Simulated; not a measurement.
# Ag started in the widest void in zincblende ZnSe, 65 atoms, charge +1, part 2 of 2

PAW. The steps go on from the part before.

### 5 HSE06 on the same atoms

The input, in.yaml:

```yaml
crystal:
  lattice:
    - [11.266746, 0.000000, 0.000000]
    - [0.000000, 11.266746, 0.000000]
    - [0.000000, 0.000000, 11.266746]
  atoms:
    - { symbol: Zn, position: [0.998619, 0.999041, 0.000790] }
    - { symbol: Zn, position: [0.002216, 0.002641, 0.499632] }
    - { symbol: Zn, position: [0.000982, 0.500769, 0.999495] }
    - { symbol: Zn, position: [0.000702, 0.500555, 0.498262] }
    - { symbol: Zn, position: [0.500340, 0.001405, 0.999490] }
    - { symbol: Zn, position: [0.500125, 0.001127, 0.498259] }
    - { symbol: Zn, position: [0.493170, 0.493625, 0.015808] }
    - { symbol: Zn, position: [0.499847, 0.500280, 0.496158] }
    - { symbol: Zn, position: [0.246226, 0.246660, 0.998073] }
    - { symbol: Zn, position: [0.252450, 0.252876, 0.502773] }
    - { symbol: Zn, position: [0.242780, 0.763124, 0.013020] }
    - { symbol: Zn, position: [0.246228, 0.748179, 0.496555] }
    - { symbol: Zn, position: [0.762701, 0.243207, 0.013015] }
    - { symbol: Zn, position: [0.747745, 0.246658, 0.496555] }
    - { symbol: Zn, position: [0.747830, 0.748259, 0.998156] }
    - { symbol: Zn, position: [0.762705, 0.763131, 0.493095] }
    - { symbol: Zn, position: [0.249303, 0.002644, 0.252544] }
    - { symbol: Zn, position: [0.247931, 0.001128, 0.750462] }
    - { symbol: Zn, position: [0.247929, 0.500548, 0.251036] }
    - { symbol: Zn, position: [0.245828, 0.500274, 0.750187] }
    - { symbol: Zn, position: [0.750457, 0.999047, 0.248946] }
    - { symbol: Zn, position: [0.749159, 0.001410, 0.750675] }
    - { symbol: Zn, position: [0.749155, 0.500764, 0.251308] }
    - { symbol: Zn, position: [0.765484, 0.493583, 0.743546] }
    - { symbol: Zn, position: [0.002213, 0.249728, 0.252542] }
    - { symbol: Zn, position: [0.000706, 0.248352, 0.750443] }
    - { symbol: Zn, position: [0.998619, 0.750880, 0.248942] }
    - { symbol: Zn, position: [0.000978, 0.749581, 0.750660] }
    - { symbol: Zn, position: [0.500126, 0.248354, 0.251026] }
    - { symbol: Zn, position: [0.499841, 0.246249, 0.750165] }
    - { symbol: Zn, position: [0.500337, 0.749583, 0.251306] }
    - { symbol: Zn, position: [0.493217, 0.765903, 0.743475] }
    - { symbol: Se, position: [0.123102, 0.123529, 0.125236] }
    - { symbol: Se, position: [0.126294, 0.126712, 0.624631] }
    - { symbol: Se, position: [0.123653, 0.625272, 0.125979] }
    - { symbol: Se, position: [0.123097, 0.624659, 0.623938] }
    - { symbol: Se, position: [0.624849, 0.124074, 0.125976] }
    - { symbol: Se, position: [0.624235, 0.123518, 0.623937] }
    - { symbol: Se, position: [0.623635, 0.624062, 0.125378] }
    - { symbol: Se, position: [0.631067, 0.631487, 0.609129] }
    - { symbol: Se, position: [0.368111, 0.368539, 0.128318] }
    - { symbol: Se, position: [0.378114, 0.378544, 0.628444] }
    - { symbol: Se, position: [0.377567, 0.879485, 0.129386] }
    - { symbol: Se, position: [0.368111, 0.878417, 0.618442] }
    - { symbol: Se, position: [0.879057, 0.377995, 0.129387] }
    - { symbol: Se, position: [0.877987, 0.368539, 0.618441] }
    - { symbol: Se, position: [0.872323, 0.872750, 0.122653] }
    - { symbol: Se, position: [0.879057, 0.879486, 0.627897] }
    - { symbol: Se, position: [0.374307, 0.126716, 0.376615] }
    - { symbol: Se, position: [0.373610, 0.123520, 0.874563] }
    - { symbol: Se, position: [0.373608, 0.624661, 0.373421] }
    - { symbol: Se, position: [0.358811, 0.631488, 0.881384] }
    - { symbol: Se, position: [0.874908, 0.123528, 0.373431] }
    - { symbol: Se, position: [0.875657, 0.124074, 0.875173] }
    - { symbol: Se, position: [0.875652, 0.625271, 0.373973] }
    - { symbol: Se, position: [0.875054, 0.624061, 0.873967] }
    - { symbol: Se, position: [0.126284, 0.374731, 0.376619] }
    - { symbol: Se, position: [0.123088, 0.374035, 0.874561] }
    - { symbol: Se, position: [0.123099, 0.875335, 0.373428] }
    - { symbol: Se, position: [0.123643, 0.876074, 0.875172] }
    - { symbol: Se, position: [0.624229, 0.374037, 0.373421] }
    - { symbol: Se, position: [0.631046, 0.359225, 0.881395] }
    - { symbol: Se, position: [0.624843, 0.876078, 0.373973] }
    - { symbol: Se, position: [0.623634, 0.875478, 0.873961] }
    - { symbol: Ag, position: [0.554044, 0.554463, 0.804359] }
  symmetry: { detect: false }
kpoints:
  mp_grid: { grid: [1, 1, 1], shift: [0.25, 0.25, 0.25] }
hamiltonian:
  xc: hse06
total_charge: 1
scf:
  occupations: { method: fermi_dirac, width: 0.01 }
output:
  forces: true
  eigenvalues: true
  populations: true
  charged_corrections: { epsilon: 8.6 }
  eigenstates: { kpoints: [[0.25, 0.25, 0.25]], e_range: [-6.0, 6.0], localisation: true }
```

Run with:

```sh
dft run in.yaml --threads 8 --pin off --max-ram 118750MiB --runs-dir r --events-out ev --progress --plain --backend cuda --devices 0, --max-vram 170GiB
```

The log of this run was not kept. Its report gave:

| item | value |
| --- | --- |
| plane waves | 28017 |
| k points | 1 |
| bands | 549 |
| electrons | 914 |
| SCF iterations | 20 |
| outer exchange loops | 2 |
| free energy (eV) | -288917.1661 |
| E at zero smearing (eV) | -288917.1661 |
| Fermi energy (eV) | 8.181 |
| largest force (eV/Å) | 0.125 on atom 32 |
| monopole term (eV) | 0.211 |

Run time: 42 s. Hardware: 1 × NVIDIA GB200 with 8 threads of Arm Neoverse-V2, shared host; peak host memory 5.4 GiB.

At the single k point (¼, ¼, ¼) the filled levels end at 6.533 eV and the empty ones begin at 9.821 eV, a spacing of 3.29 eV.

Frontier states and how far they spread:

| level (eV) | spin | filling | atoms sharing it | main element | its share | largest atom |
| --- | --- | --- | --- | --- | --- | --- |
| -0.45 | both | 2.00 | 42.5 | Se | 0.77 | – |
| -0.42 | both | 2.00 | 41.2 | Se | 0.75 | – |
| -0.42 | both | 2.00 | 41.2 | Se | 0.75 | – |
| 0.00 | both | 2.00 | 42.2 | Se | 0.77 | – |
| 0.00 | both | 2.00 | 42.2 | Se | 0.77 | – |
| 3.29 | both | 0.00 | 30.9 | Se | 0.45 | – |
| 3.73 | both | 0.00 | 46.8 | Zn | 0.54 | – |

### 6 What came out

This closing draws on all 2 parts.

```
                   level         time  top filled to lowest empty (eV)
      PBEsol, relaxation  4.6 s (GPU)                             2.23
                   HSE06   43 s (GPU)                             3.40
HSE06, at the band's top   42 s (GPU)                             3.29
```

```
                   quantity                             value
                 relaxation  4 recorded steps, 1.15 eV gained
              largest shift                     0.22 Å (Zn13)
barrier forwards, backwards                     0.24, 0.38 eV
                       jump                      Ag by 2.47 Å
            band iterations                                 4
    top less start by HSE06                           0.28 eV
```

The relaxation lowers the energy by 1.15 eV; the largest shift is 0.22 Å (Zn13). The PBEsol barrier is 0.24 eV forwards and 0.38 eV back, about 9 times kT at 300 K, without charge corrections. The cell's size and k points aren't converged for it. The program's check left the order of the top open. On the same two geometries HSE06 gives 0.28 eV. At the same k points, PBEsol gives a spacing 1.17 eV smaller than the 3.40 eV of HSE06. In a defect cell this spacing can involve defect levels, so it need not be the gap. No spin–orbit coupling is included; with elements this heavy it would shift the edges.
